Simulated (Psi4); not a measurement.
# C2H7NSi (SMILES C=N[SiH2]C): DSD-PBEP86/6-31G(d) (density fitting for correlation, spherical functions)

Aim: the vertical ionisation energy of C2H7NSi at DSD-PBEP86/6-31G* (density fitting for correlation, spherical functions), from 2 runs. 

Program for the calculation: Psi4 1.11.

4 further runs of the same task are left out: 4 set aside as unsound or not needed.

### Step 1. The molecule

The species is C2H7NSi (11 atoms), meant as a singlet with charge 0. As SMILES, `C=N[SiH2]C`. Geometry: relaxed at PBE0-D4/def2-TZVP. This is one conformer, not always the lowest.

Bond lengths: C1–N2 1.257 Å, N2–Si3 1.747 Å, Si3–C4 1.862 Å, C1–H5 1.097 Å, C1–H6 1.103 Å, Si3–H7 1.497 Å, Si3–H8 1.486 Å, C4–H9 1.092 Å, C4–H10 1.093 Å, C4–H11 1.092 Å. Some angles: C1–N2–Si3 124.0°, N2–Si3–C4 108.8°, N2–C1–H5 120.4°, N2–C1–H6 124.2°, N2–Si3–H7 110.9°, N2–Si3–H8 106.9°, C4–Si3–H7 110.6°, C4–Si3–H8 110.8°, Si3–C4–H9 110.4°, Si3–C4–H10 110.6°.

### Step 2. A single-point energy at DSD-PBEP86/6-31G(d) (density fitting for correlation, spherical functions)

The input, input.json:

```json
{
  "schema_name": "qcschema_input",
  "schema_version": 1,
  "molecule": {
    "schema_name": "qcschema_molecule",
    "schema_version": 2,
    "symbols": ["C", "N", "Si", "C", "H", "H", "H", "H", "H", "H", "H"],
    "geometry": [-1.44223898, 3.8308528, 0.73680422, -1.41634973, 1.89274969, -0.63570387, -0.71658415, -1.13912691, 0.46751824, 2.01936134, -2.4018419, -1.34775267, -1.88537975, 5.68618591, -0.07464418, -1.03991629, 3.82404979, 2.78148788, -0.14191843, -1.09906471, 3.23785674, -3.00542043, -2.71119007, 0.04421959, 1.60532234, -2.40033012, -3.36938168, 2.44303793, -4.33881118, -0.77081929, 3.70367423, -1.25137664, -1.0308456],
    "molecular_charge": 0,
    "molecular_multiplicity": 1,
    "fix_symmetry": "c1",
    "fix_com": true,
    "fix_orientation": true
  },
  "driver": "energy",
  "model": {
    "method": "dsd-pbep86",
    "basis": "6-31G*"
  },
  "keywords": {
    "puream": true,
    "e_convergence": 1e-09,
    "d_convergence": 1e-08,
    "scf_type": "pk",
    "dft_radial_points": 99,
    "dft_spherical_points": 590,
    "num_frozen_docc": 8
  }
}
```

Launch:

```
psi4 --qcschema input.json -n 1 --memory 1600MB
```

stdout:

```text
[...]
  Running in c1 symmetry.
[...]
  Nuclear repulsion =  159.522872084711423
[...]
  Multiplicity = 1
[...]
  Nalpha       = 20
  Nbeta        = 20
[...]
    Number of basis functions: 74
[...]
   @RKS iter   1:  -423.60857539870955   -7.29965e-01   7.19238e-03 DIIS/ADIIS
[...]
   @RKS iter  12:  -423.75943718458899   -2.16005e-12   3.49174e-09 DIIS
[...]
    Orbital Energies [Eh]
    ---------------------
    Doubly Occupied:
       1A    -67.831880     2A    -15.116561     3A    -10.918980
       4A    -10.834967     5A     -5.830710     6A     -4.020812
       7A     -4.020119     8A     -4.019513     9A     -1.100341
      10A     -0.867532    11A     -0.763689    12A     -0.647348
      13A     -0.574241    14A     -0.537409    15A     -0.513706
      16A     -0.493111    17A     -0.447300    18A     -0.416703
      19A     -0.389304    20A     -0.338525
[...]
  @RKS Final Energy:  -423.75943718458899
   => Energetics <=
    Nuclear Repulsion Energy =            159.5228720847114232
    One-Electron Energy =                -898.8250312174808414
    Two-Electron Energy =                 327.2933159225750046
    DFT Exchange-Correlation Energy =     -11.7505939743945369
    Empirical Dispersion Energy =           0.0000000000000000
    VV10 Nonlocal Energy =                  0.0000000000000000
    Total Energy =                       -423.7594371845889896
[...]
 Multipole Moments:
 ------------------------------------------------------------------------------------
     Multipole            Electronic (a.u.)      Nuclear  (a.u.)        Total (a.u.)
 ------------------------------------------------------------------------------------
 L = 1.  Multiply by 2.5417464519 to convert [e a0] to [Debye]
 Dipole X            :         15.1004808          -14.8044924            0.2959883
 Dipole Y            :         -3.4077893            3.5849995            0.1772101
 Dipole Z            :          1.1668173           -0.7524890            0.4143283
 Magnitude           :                                                    0.5391479
[...]
```

The result, in JSON:

```text
{
 "driver": "energy",
 "model": {
  "method": "dsd-pbep86",
  "basis": "6-31G*"
 },
 "success": true,
 "return_result": -424.02160284791506,
 "properties": {
  "calcinfo_nbasis": 74,
  "calcinfo_nmo": 74,
  "calcinfo_nalpha": 20,
  "calcinfo_nbeta": 20,
  "calcinfo_natom": 11,
  "nuclear_repulsion_energy": 159.52287208471142,
  "return_energy": -424.02160284791506,
  "scf_one_electron_energy": -898.8250312174808,
  "scf_two_electron_energy": 327.293315922575,
  "scf_xc_energy": -11.750593974394537,
  "scf_dipole_moment": [0.2959883098775453, 0.17721012468715136, 0.41432831326912123],
  "scf_total_energy": -423.759437184589,
  "scf_iterations": 12
 }
}
```

Wall time 12 s (1 thread of AMD EPYC 9R45 (Zen 5), shared host); peak memory 0.84 GiB.

### Step 3. The doublet cation at the same level

The input, job.dat:

```
memory 1600 mb

molecule geom {
  1 2
  C
  N 1 1.256803
  Si 2 1.74701 1 123.96038
  C 3 1.86155 2 108.78747 1 -122.30869
  H 1 1.096953 2 120.43026 3 179.60474
  H 1 1.102753 5 115.35813 2 -179.96466
  H 3 1.497358 2 110.92942 1 -0.39989
  H 3 1.486351 7 108.72147 6 -116.82688
  H 4 1.092006 3 110.4396 8 60.24529
  H 4 1.092748 9 108.39454 3 121.32679
  H 4 1.092326 9 108.28298 10 117.17356
  symmetry c1
}

set basis 6-31G*
set reference uks
set puream true
set e_convergence 1e-09
set d_convergence 1e-08
set scf_type pk
set dft_radial_points 99
set dft_spherical_points 590
set num_frozen_docc 8
set maxiter 100

result, w = energy("dsd-pbep86", return_wfn=True)
```

Launch:

```
psi4 -i job.dat -o job.out -n 1
```

job.out:

```text
[...]
  Running in c1 symmetry.
[...]
  Nuclear repulsion =  159.522883969128230
[...]
  Multiplicity = 2
[...]
  Nalpha       = 20
  Nbeta        = 19
[...]
    Number of basis functions: 74
[...]
   @UKS iter   1:  -423.31951428691656   -4.40903e-01   5.50377e-03 DIIS/ADIIS
[...]
   @UKS iter  20:  -423.44048254341357   -2.21689e-12   3.92033e-09 DIIS
[...]
   @S^2 Observed:                7.955372438E-01
[...]
    Orbital Energies [Eh]
    ---------------------
    Alpha Occupied:
       1A    -68.048083     2A    -15.492324     3A    -11.203937
       4A    -11.000237     5A     -6.048787     6A     -4.241111
       7A     -4.236569     8A     -4.235806     9A     -1.452603
      10A     -1.070235    11A     -1.024744    12A     -0.940727
      13A     -0.882169    14A     -0.779255    15A     -0.764831
      16A     -0.703107    17A     -0.676791    18A     -0.661156
      19A     -0.612369    20A     -0.586176
    Alpha Virtual:
      21A     -0.191744    22A     -0.075033    23A     -0.039042
      24A     -0.012609    25A      0.009752    26A      0.040510
[...]
  @UKS Final Energy:  -423.44048254341357
   => Energetics <=
    Nuclear Repulsion Energy =            159.5228839691282303
    One-Electron Energy =                -889.2980217515138293
    Two-Electron Energy =                 317.9871350967633248
    DFT Exchange-Correlation Energy =     -11.6524798577912527
    Empirical Dispersion Energy =           0.0000000000000000
    VV10 Nonlocal Energy =                  0.0000000000000000
    Total Energy =                       -423.4404825434135660
[...]
 Multipole Moments:
 ------------------------------------------------------------------------------------
     Multipole            Electronic (a.u.)      Nuclear  (a.u.)        Total (a.u.)
 ------------------------------------------------------------------------------------
 L = 1.  Multiply by 2.5417464519 to convert [e a0] to [Debye]
 Dipole X            :          2.0940885           -1.8983803            0.1957082
 Dipole Y            :          2.5611855           -1.8842428            0.6769427
 Dipole Z            :         -2.8740550            1.0319769           -1.8420781
 Magnitude           :                                                    1.9722589
[...]
```

It took 28 s on 1 thread of AMD EPYC 9R45 (Zen 5), shared host; peak memory 0.85 GiB.

### Step 4. Summary of results

At DSD-PBEP86/6-31G* (density fitting for correlation, spherical functions), 8 core orbitals frozen:

| quantity | value |
| --- | --- |
| singlet C2H7NSi: total energy | -424.02160 Eh |
| singlet C2H7NSi: HOMO energy (SCF part's orbitals) | -9.21 eV |
| singlet C2H7NSi: LUMO energy (SCF part's orbitals) | 2.17 eV |
| singlet C2H7NSi: HOMO–LUMO gap (SCF part's orbitals) | 11.38 eV |
| doublet cation: total energy | -423.68335 Eh |
| doublet cation: HOMO energy (SCF part's orbitals) (highest over α and β) | -15.92 eV |
| doublet cation: LUMO energy (SCF part's orbitals) (lowest over α and β) | -8.18 eV |
| doublet cation: ⟨S²⟩ | 0.796 |
| vertical ionisation energy (to the doublet cation) | 9.204 eV |

The vertical ionisation energy comes to 9.20 eV (212 kcal/mol). The negative HOMO energy of the first species, 9.21 eV, lies 0.01 eV above that difference.
